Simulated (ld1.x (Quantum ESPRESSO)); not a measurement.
# A TM potential for cerium, from input to tests, part 2 of 2

Aim: build the potential from the settings below, then test how well it stands in for the atom: other configurations, scattering, ghost states and the plane-wave cutoff that it needs.

ld1.x (Quantum ESPRESSO) 7.5; PBEsol, scalar-relativistic. Earlier steps stand in the parts before.

### Step 3. Transferability test

Ce.test.in

```
 &input
   title='Ce', zed=58., rel=1, dft='PBESOL', iswitch=2,
   config='[Xe] 4f1 5d0 6s0 6p0'
 /
 &test
   file_pseudo='Ce.UPF', nconf=8,
   configts(1)='4f1 5s2 5p6 5d0 6s0 6p0',
   configts(2)='4f1 5s2 5p6 5d1 6s2 6p0',
   configts(3)='4f1 5s2 5p6 5d1 6s1 6p0',
   configts(4)='4f1 5s2 5p6 5d1 6s0 6p0',
   configts(5)='4f1 5s2 5p5 5d1 6s2 6p0',
   configts(6)='4f1 5s2 5p6 5d0 6s2 6p1',
   configts(7)='4f2 5s2 5p6 5d0 6s2 6p0',
   configts(8)='4f1 5s2 5p6 5d1.5 6s1.5 6p0'
 /
```

Launch:

```bash
$ ld1.x < Ce.test.in > Ce.test.out
```

Ce.test.out, the pseudopotential blocks:

```text
     ---------------------- Testing the pseudopotential ----------------------

     Ce
     scalar relativistic calculation

     atomic number is 58.00   valence charge is 12.00
     dft =PBESOL   lsd =0 sic =0 latt =0  beta=0.20 tr2=1.0E-14
     mesh =1255 r(mesh) = 100.94310 xmin = -7.00 dx = 0.01250

     n l     nl             e AE (Ry)        e PS (Ry)    De AE-PS (Ry)
     4 3     4F   1( 1.00)       -2.10925       -2.10925       -0.00000
     1 0     5S   1( 2.00)       -4.68301       -4.68304        0.00003
     2 1     5P   1( 6.00)       -3.37682       -3.37682        0.00000
     3 2     5D   1( 0.00)       -1.73585       -1.73585        0.00000
     2 0     6S   1( 0.00)       -1.50786       -1.52650        0.01864  !
     3 1     6P   1( 0.00)       -1.17120       -1.19266        0.02146  !

     eps = 2.2E-16  iter =  4

     Etot =  -17711.532899 Ry,   -8855.766449 Ha, -240977.681355 eV
     Etotps =  -110.710874 Ry,     -55.355437 Ha,   -1506.298172 eV

     Ekin =      33.751045 Ry,      16.875522 Ha,     459.206361 eV
     Encl =    -140.234885 Ry,     -70.117443 Ha,   -1907.992815 eV
     Ehrt =      45.538239 Ry,      22.769120 Ha,     619.579307 eV
     Ecxc =     -46.871796 Ry,     -23.435898 Ha,    -637.723267 eV
     (Ecc =     -35.242365 Ry,     -17.621183 Ha,    -479.496804 eV)
     Epseu=      -2.893477 Ry,      -1.446738 Ha,     -39.367758 eV

     ---------------------- End of pseudopotential test ----------------------

     ---------------------- Testing the pseudopotential ----------------------

     Ce
     scalar relativistic calculation

     atomic number is 58.00   valence charge is 12.00
     dft =PBESOL   lsd =0 sic =0 latt =0  beta=0.20 tr2=1.0E-14
     mesh =1255 r(mesh) = 100.94310 xmin = -7.00 dx = 0.01250

     n l     nl             e AE (Ry)        e PS (Ry)    De AE-PS (Ry)
     4 3     4F   1( 1.00)       -0.39859       -0.39533       -0.00325
     1 0     5S   1( 2.00)       -2.98496       -2.97748       -0.00748  !
     2 1     5P   1( 6.00)       -1.70699       -1.69900       -0.00798  !
     3 2     5D   1( 1.00)       -0.22586       -0.21999       -0.00587  !
     2 0     6S   1( 2.00)       -0.27709       -0.27937        0.00227
     3 1     6P   1( 0.00)       -0.09807       -0.09847        0.00040

     eps = 5.3E-15  iter = 15

     Etot =  -17714.199227 Ry,   -8857.099613 Ha, -241013.958600 eV
     Etotps =  -113.389962 Ry,     -56.694981 Ha,   -1542.749031 eV
     dEtot_ae =      -2.666328 Ry
     dEtot_ps =      -2.679089 Ry,   Delta E=       0.012760 Ry

     Ekin =      35.058807 Ry,      17.529404 Ha,     476.999372 eV
     Encl =    -161.015019 Ry,     -80.507509 Ha,   -2190.720934 eV
     Ehrt =      63.015362 Ry,      31.507681 Ha,     857.367678 eV
     Ecxc =     -48.067681 Ry,     -24.033840 Ha,    -653.994113 eV
     (Ecc =     -35.242365 Ry,     -17.621183 Ha,    -479.496804 eV)
     Epseu=      -2.381432 Ry,      -1.190716 Ha,     -32.401035 eV

     ---------------------- End of pseudopotential test ----------------------

     ---------------------- Testing the pseudopotential ----------------------

     Ce
     scalar relativistic calculation

     atomic number is 58.00   valence charge is 12.00
     dft =PBESOL   lsd =0 sic =0 latt =0  beta=0.20 tr2=1.0E-14
     mesh =1255 r(mesh) = 100.94310 xmin = -7.00 dx = 0.01250

     n l     nl             e AE (Ry)        e PS (Ry)    De AE-PS (Ry)
     4 3     4F   1( 1.00)       -0.83377       -0.83592        0.00215
     1 0     5S   1( 2.00)       -3.42029       -3.41664       -0.00364
     2 1     5P   1( 6.00)       -2.14109       -2.13669       -0.00441
     3 2     5D   1( 1.00)       -0.63096       -0.62703       -0.00393
     2 0     6S   1( 1.00)       -0.62599       -0.63169        0.00570  !
     3 1     6P   1( 0.00)       -0.39981       -0.40355        0.00374

     eps = 1.6E-15  iter = 13

     Etot =  -17713.750676 Ry,   -8856.875338 Ha, -241007.855756 eV
     Etotps =  -112.937509 Ry,     -56.468754 Ha,   -1536.593085 eV
     dEtot_ae =      -2.217778 Ry
     dEtot_ps =      -2.226635 Ry,   Delta E=       0.008857 Ry

     Ekin =      35.017459 Ry,      17.508730 Ha,     476.436806 eV
     Encl =    -155.732634 Ry,     -77.866317 Ha,   -2118.850431 eV
     Ehrt =      58.048300 Ry,      29.024150 Ha,     789.787357 eV
     Ecxc =     -47.773666 Ry,     -23.886833 Ha,    -649.993834 eV
     (Ecc =     -35.242365 Ry,     -17.621183 Ha,    -479.496804 eV)
     Epseu=      -2.496968 Ry,      -1.248484 Ha,     -33.972982 eV

     ---------------------- End of pseudopotential test ----------------------

     ---------------------- Testing the pseudopotential ----------------------

     Ce
     scalar relativistic calculation

     atomic number is 58.00   valence charge is 12.00
     dft =PBESOL   lsd =0 sic =0 latt =0  beta=0.20 tr2=1.0E-14
     mesh =1255 r(mesh) = 100.94310 xmin = -7.00 dx = 0.01250

     n l     nl             e AE (Ry)        e PS (Ry)    De AE-PS (Ry)
     4 3     4F   1( 1.00)       -1.33911       -1.35074        0.01163  !
     1 0     5S   1( 2.00)       -3.92501       -3.92813        0.00312
     2 1     5P   1( 6.00)       -2.64163       -2.64344        0.00180
     3 2     5D   1( 1.00)       -1.08906       -1.08904       -0.00002
     2 0     6S   1( 0.00)       -1.00138       -1.01353        0.01216  !
     3 1     6P   1( 0.00)       -0.72863       -0.73950        0.01087  !

     eps = 3.7E-15  iter = 10

     Etot =  -17712.939444 Ry,   -8856.469722 Ha, -240996.818376 eV
     Etotps =  -112.117507 Ry,     -56.058754 Ha,   -1525.436396 eV
     dEtot_ae =      -1.406545 Ry
     dEtot_ps =      -1.406633 Ry,   Delta E=       0.000088 Ry

     Ekin =      34.880242 Ry,      17.440121 Ha,     474.569867 eV
     Encl =    -149.554378 Ry,     -74.777189 Ha,   -2034.790975 eV
     Ehrt =      52.728852 Ry,      26.364426 Ha,     717.412572 eV
     Ecxc =     -47.462314 Ry,     -23.731157 Ha,    -645.757678 eV
     (Ecc =     -35.242365 Ry,     -17.621183 Ha,    -479.496804 eV)
     Epseu=      -2.709908 Ry,      -1.354954 Ha,     -36.870182 eV

     ---------------------- End of pseudopotential test ----------------------

     ---------------------- Testing the pseudopotential ----------------------

     Ce
     scalar relativistic calculation

     atomic number is 58.00   valence charge is 12.00
     dft =PBESOL   lsd =0 sic =0 latt =0  beta=0.20 tr2=1.0E-14
     mesh =1255 r(mesh) = 100.94310 xmin = -7.00 dx = 0.01250

     n l     nl             e AE (Ry)        e PS (Ry)    De AE-PS (Ry)
     4 3     4F   1( 1.00)       -1.17576       -1.16419       -0.01157  !
     1 0     5S   1( 2.00)       -3.72326       -3.70913       -0.01413  !
     2 1     5P   1( 5.00)       -2.41190       -2.40012       -0.01177  !
     3 2     5D   1( 1.00)       -0.81074       -0.79960       -0.01114  !
     2 0     6S   1( 2.00)       -0.72442       -0.73024        0.00582  !
     3 1     6P   1( 0.00)       -0.46581       -0.47163        0.00583  !

     eps = 3.9E-15  iter = 13

     Etot =  -17712.150659 Ry,   -8856.075329 Ha, -240986.086410 eV
     Etotps =  -111.350075 Ry,     -55.675038 Ha,   -1514.994954 eV
     dEtot_ae =      -0.617760 Ry
     dEtot_ps =      -0.639202 Ry,   Delta E=       0.021442 Ry

     Ekin =      35.197064 Ry,      17.598532 Ha,     478.880453 eV
     Encl =    -151.434369 Ry,     -75.717184 Ha,   -2060.369549 eV
     Ehrt =      55.238620 Ry,      27.619310 Ha,     751.559706 eV
     Ecxc =     -47.331747 Ry,     -23.665874 Ha,    -643.981229 eV
     (Ecc =     -35.242365 Ry,     -17.621183 Ha,    -479.496804 eV)
     Epseu=      -3.019643 Ry,      -1.509821 Ha,     -41.084335 eV

     ---------------------- End of pseudopotential test ----------------------

     ---------------------- Testing the pseudopotential ----------------------

     Ce
     scalar relativistic calculation

     atomic number is 58.00   valence charge is 12.00
     dft =PBESOL   lsd =0 sic =0 latt =0  beta=0.20 tr2=1.0E-14
     mesh =1255 r(mesh) = 100.94310 xmin = -7.00 dx = 0.01250

     n l     nl             e AE (Ry)        e PS (Ry)    De AE-PS (Ry)
     4 3     4F   1( 1.00)       -0.62318       -0.60045       -0.02273  !
     1 0     5S   1( 2.00)       -3.20679       -3.18867       -0.01812  !
     2 1     5P   1( 6.00)       -1.91565       -1.89848       -0.01717  !
     3 2     5D   1( 0.00)       -0.37445       -0.36364       -0.01081  !
     2 0     6S   1( 2.00)       -0.36630       -0.36738        0.00109
     3 1     6P   1( 1.00)       -0.15963       -0.15976        0.00013

     eps = 4.7E-15  iter = 18

     Etot =  -17714.028910 Ry,   -8857.014455 Ha, -241011.641325 eV
     Etotps =  -113.228204 Ry,     -56.614102 Ha,   -1540.548197 eV
     dEtot_ae =      -2.496012 Ry
     dEtot_ps =      -2.517330 Ry,   Delta E=       0.021319 Ry

     Ekin =      34.571171 Ry,      17.285585 Ha,     470.364740 eV
     Encl =    -158.401171 Ry,     -79.200585 Ha,   -2155.157718 eV
     Ehrt =      60.822051 Ry,      30.411026 Ha,     827.526168 eV
     Ecxc =     -47.866488 Ry,     -23.933244 Ha,    -651.256747 eV
     (Ecc =     -35.242365 Ry,     -17.621183 Ha,    -479.496804 eV)
     Epseu=      -2.353768 Ry,      -1.176884 Ha,     -32.024639 eV

     ---------------------- End of pseudopotential test ----------------------

     ---------------------- Testing the pseudopotential ----------------------

     Ce
     scalar relativistic calculation

     atomic number is 58.00   valence charge is 12.00
     dft =PBESOL   lsd =0 sic =0 latt =0  beta=0.20 tr2=1.0E-14
     mesh =1255 r(mesh) = 100.94310 xmin = -7.00 dx = 0.01250

     n l     nl             e AE (Ry)        e PS (Ry)    De AE-PS (Ry)
     4 3     4F   1( 2.00)       -0.04810       -0.04730       -0.00080
     1 0     5S   1( 2.00)       -2.76027       -2.76304        0.00277
     2 1     5P   1( 6.00)       -1.52910       -1.52396       -0.00515  !
     3 2     5D   1( 0.00)       -0.15630       -0.15765        0.00135
     2 0     6S   1( 2.00)       -0.25279       -0.25369        0.00090
     3 1     6P   1( 0.00)       -0.09150       -0.09076       -0.00073

     eps = 7.7E-15  iter = 16

     Etot =  -17714.224014 Ry,   -8857.112007 Ha, -241014.295844 eV
     Etotps =  -113.412780 Ry,     -56.706390 Ha,   -1543.059484 eV
     dEtot_ae =      -2.691115 Ry
     dEtot_ps =      -2.701907 Ry,   Delta E=       0.010791 Ry

     Ekin =      47.247791 Ry,      23.623896 Ha,     642.838949 eV
     Encl =    -164.977643 Ry,     -82.488822 Ha,   -2244.635183 eV
     Ehrt =      65.068706 Ry,      32.534353 Ha,     885.304841 eV
     Ecxc =     -48.813543 Ry,     -24.406771 Ha,    -664.142083 eV
     (Ecc =     -35.242365 Ry,     -17.621183 Ha,    -479.496804 eV)
     Epseu=     -11.938091 Ry,      -5.969046 Ha,    -162.426008 eV

     ---------------------- End of pseudopotential test ----------------------

     ---------------------- Testing the pseudopotential ----------------------

     Ce
     scalar relativistic calculation

     atomic number is 58.00   valence charge is 12.00
     dft =PBESOL   lsd =0 sic =0 latt =0  beta=0.20 tr2=1.0E-14
     mesh =1255 r(mesh) = 100.94310 xmin = -7.00 dx = 0.01250

     n l     nl             e AE (Ry)        e PS (Ry)    De AE-PS (Ry)
     4 3     4F   1( 1.00)       -0.33686       -0.34084        0.00398
     1 0     5S   1( 2.00)       -2.92354       -2.91996       -0.00358
     2 1     5P   1( 6.00)       -1.65012       -1.64554       -0.00458
     3 2     5D   1( 1.50)       -0.18901       -0.18486       -0.00415
     2 0     6S   1( 1.50)       -0.25617       -0.25908        0.00292
     3 1     6P   1( 0.00)       -0.08656       -0.08725        0.00069

     eps = 3.8E-15  iter = 12

     Etot =  -17714.169606 Ry,   -8857.084803 Ha, -241013.555583 eV
     Etotps =  -113.356474 Ry,     -56.678237 Ha,   -1542.293398 eV
     dEtot_ae =      -2.636707 Ry
     dEtot_ps =      -2.645600 Ry,   Delta E=       0.008893 Ry

     Ekin =      35.305659 Ry,      17.652830 Ha,     480.357962 eV
     Encl =    -161.729699 Ry,     -80.864850 Ha,   -2200.444654 eV
     Ehrt =      63.614448 Ry,      31.807224 Ha,     865.518660 eV
     Ecxc =     -48.125199 Ry,     -24.062599 Ha,    -654.776685 eV
     (Ecc =     -35.242365 Ry,     -17.621183 Ha,    -479.496804 eV)
     Epseu=      -2.421683 Ry,      -1.210842 Ha,     -32.948681 eV

     ---------------------- End of pseudopotential test ----------------------
```

Energies count from the reference configuration 4f1 5s2 5p6 5d0 6s0 6p0; the error is all-electron less pseudo.

```csv
valence configuration,charge,ΔE all-electron (eV),error AE − PS (meV)
4f1 5s2 5p6 5d1 6s2 6p0,0,-36.277,+174
4f1 5s2 5p6 5d1 6s1 6p0,+1,-30.174,+121
4f1 5s2 5p6 5d1 6s0 6p0,+2,-19.137,+1.2
4f1 5s2 5p5 5d1 6s2 6p0,+1,-8.405,+292
4f1 5s2 5p6 5d0 6s2 6p1,0,-33.960,+290
4f2 5s2 5p6 5d0 6s2 6p0,0,-36.614,+147
4f1 5s2 5p6 5d1.5 6s1.5 6p0,0,-35.874,+121
```

### Step 4. Does it scatter like the atom?

Taken from the files of the generation run. The phase is arctan(r·u′/u) with u = r·R, unwrapped, with energies in Ry. A pole is an energy at which the radial function vanishes at the test radius. The pseudo phase is shifted by a multiple of π to meet the all-electron one at the reference energy. Levels narrower than the energy grid can be missing from the poles. The last column is the largest difference on the grid between −1 and +1 Ry.

| channel | radius (bohr) | reference (Ry) | poles AE | poles PS | window around the reference with phases within 0.05 rad (Ry) | largest difference near zero (rad) |
| --- | --- | --- | --- | --- | --- | --- |
| s | 3.07 | -4.68 | -4.62, 0.96 | -4.62, 0.56, 3.58 | below -1.8 | 0.066 |
| p | 3.07 | -3.38 | -3.21, 2.15 | -3.21, 1.25 | below -1.3 | 0.471 |
| d | 3.07 | -1.74 | -1.14, 4.24 | -1.14, 3.55 | below 0.5 | 0.147 |
| f | 3.07 | -2.11 | -2.07, 1.44 | -2.07, 1.66 | below -0.6 | 0.142 |

Phases (rad) along the scan:

| E (Ry) | p AE | p PS | d AE | d PS |
| --- | --- | --- | --- | --- |
| -7.00 | 1.420 | 1.420 | 1.428 | 1.428 |
| -6.48 | 1.410 | 1.410 | 1.421 | 1.421 |
| -5.96 | 1.398 | 1.398 | 1.411 | 1.411 |
| -5.44 | 1.382 | 1.382 | 1.400 | 1.400 |
| -4.92 | 1.359 | 1.359 | 1.385 | 1.385 |
| -4.40 | 1.318 | 1.317 | 1.366 | 1.366 |
| -3.88 | 1.197 | 1.196 | 1.339 | 1.339 |
| -3.36 | -1.359 | -1.360 | 1.297 | 1.296 |
| -2.84 | -1.716 | -1.717 | 1.213 | 1.213 |
| -2.32 | -1.806 | -1.810 | 0.948 | 0.946 |
| -1.80 | -1.903 | -1.916 | -0.874 | -0.874 |
| -1.28 | -2.082 | -2.135 | -1.518 | -1.519 |
| -0.76 | -2.619 | -2.953 | -1.666 | -1.669 |
| -0.24 | -3.875 | -4.184 | -1.768 | -1.777 |
| 0.28 | -4.382 | -4.515 | -1.903 | -1.931 |
| 0.80 | -4.550 | -4.643 | -2.222 | -2.369 |
| 1.32 | -4.634 | -4.722 | -3.397 | -3.819 |
| 1.84 | -4.687 | -4.792 | -4.268 | -4.400 |
| 2.36 | -4.728 | -4.884 | -4.497 | -4.565 |
| 2.88 | -4.764 | -5.104 | -4.595 | -4.646 |
| 3.40 | -4.802 | -6.538 | -4.652 | -4.699 |
| 3.92 | -4.847 | -7.544 | -4.692 | -4.744 |
| 4.44 | -4.914 | -7.712 | -4.725 | -4.789 |
| 4.96 | -5.041 | -7.782 | -4.755 | -4.848 |

### Step 5. Plane-wave convergence, by spherical Bessel functions

A separate test, outside the generator: the pseudo-atom's Hamiltonian at the reference potential is diagonalised in spherical Bessel functions j_l(qr) that vanish at 20 bohr, with q² up to the cutoff.

All-electron valence levels (Ry): 5s -4.6830, 6s -1.5079, 5p -3.3768, 6p -1.1712, 5d -1.7358, 4f -2.1092. The lowest levels of each channel (Ry) by cutoff; the last column sums, over occupied levels, occupation times the distance from the level at 400 Ry. A positive value at high cutoff is not a bound level.

| cutoff (Ry) | s #1 | s #2 | p #1 | p #2 | d #1 | f #1 | Σ f·Δε (mRy) |
| --- | --- | --- | --- | --- | --- | --- | --- |
| 8 | -4.3396 | -1.4602 | -3.3597 | -1.1708 | -1.7008 | -0.7413 | 2157.4 |
| 21 | -4.6568 | -1.5174 | -3.3766 | -1.1922 | -1.7358 | -0.8004 | 1362.5 |
| 40 | -4.6729 | -1.5228 | -3.3768 | -1.1926 | -1.7358 | -0.8479 | 1281.5 |
| 70 | -4.6821 | -1.5261 | -3.3768 | -1.1927 | -1.7358 | -1.3521 | 759.1 |
| 110 | -4.6830 | -1.5265 | -3.3768 | -1.1927 | -1.7358 | -2.0657 | 43.7 |
| 140 | -4.6830 | -1.5265 | -3.3768 | -1.1927 | -1.7358 | -2.1062 | 3.1 |
| 160 | -4.6830 | -1.5265 | -3.3768 | -1.1927 | -1.7358 | -2.1089 | 0.4 |
| 200 | -4.6830 | -1.5265 | -3.3768 | -1.1927 | -1.7358 | -2.1090 | 0.2 |
| 400 | -4.6830 | -1.5265 | -3.3768 | -1.1927 | -1.7358 | -2.1092 | 0.0 |

The sum stays within 10 mRy from 140 Ry and within 1 mRy from 160 Ry. The sum leaves out empty levels, which can need more. Ghost test: no level below the all-electron spectrum of its channel (s, p, d, f tested).

### Step 6. Results

The summary covers parts 1 to 2.

```
                                                quantity                                  value
               cutoffs for 10 and 1 mRy, occupied levels                      140 Ry and 160 Ry
                                            bound ghosts                             none found
                            largest test error (AE − PS)  +292 meV, for 4f1 5s2 5p5 5d1 6s2 6p0
largest phase difference near zero energy, channels read                              0.471 rad
```

By total energies transferability is poor: the largest error is 292 meV on 8.4 eV, for 4f1 5s2 5p5 5d1 6s2 6p0. It counts as very hard, with 140 Ry needed at the looser tolerance. The slowest occupied level is 4f: taken alone it needs 160 Ry to come within 1 mRy, against 70 Ry for 5s. It is free of bound ghosts as far as tested. Of the channels read, p scatters worst near zero energy, by up to 0.47 rad. In the p channel the atom's pole at 2.15 Ry sits lower, at 1.25 Ry, in the pseudo curve. These are tests on the free atom; a crystal test is still owed.

Timing: the calculation behind this needed 1.8 s of wall time on one thread (processor not recorded).
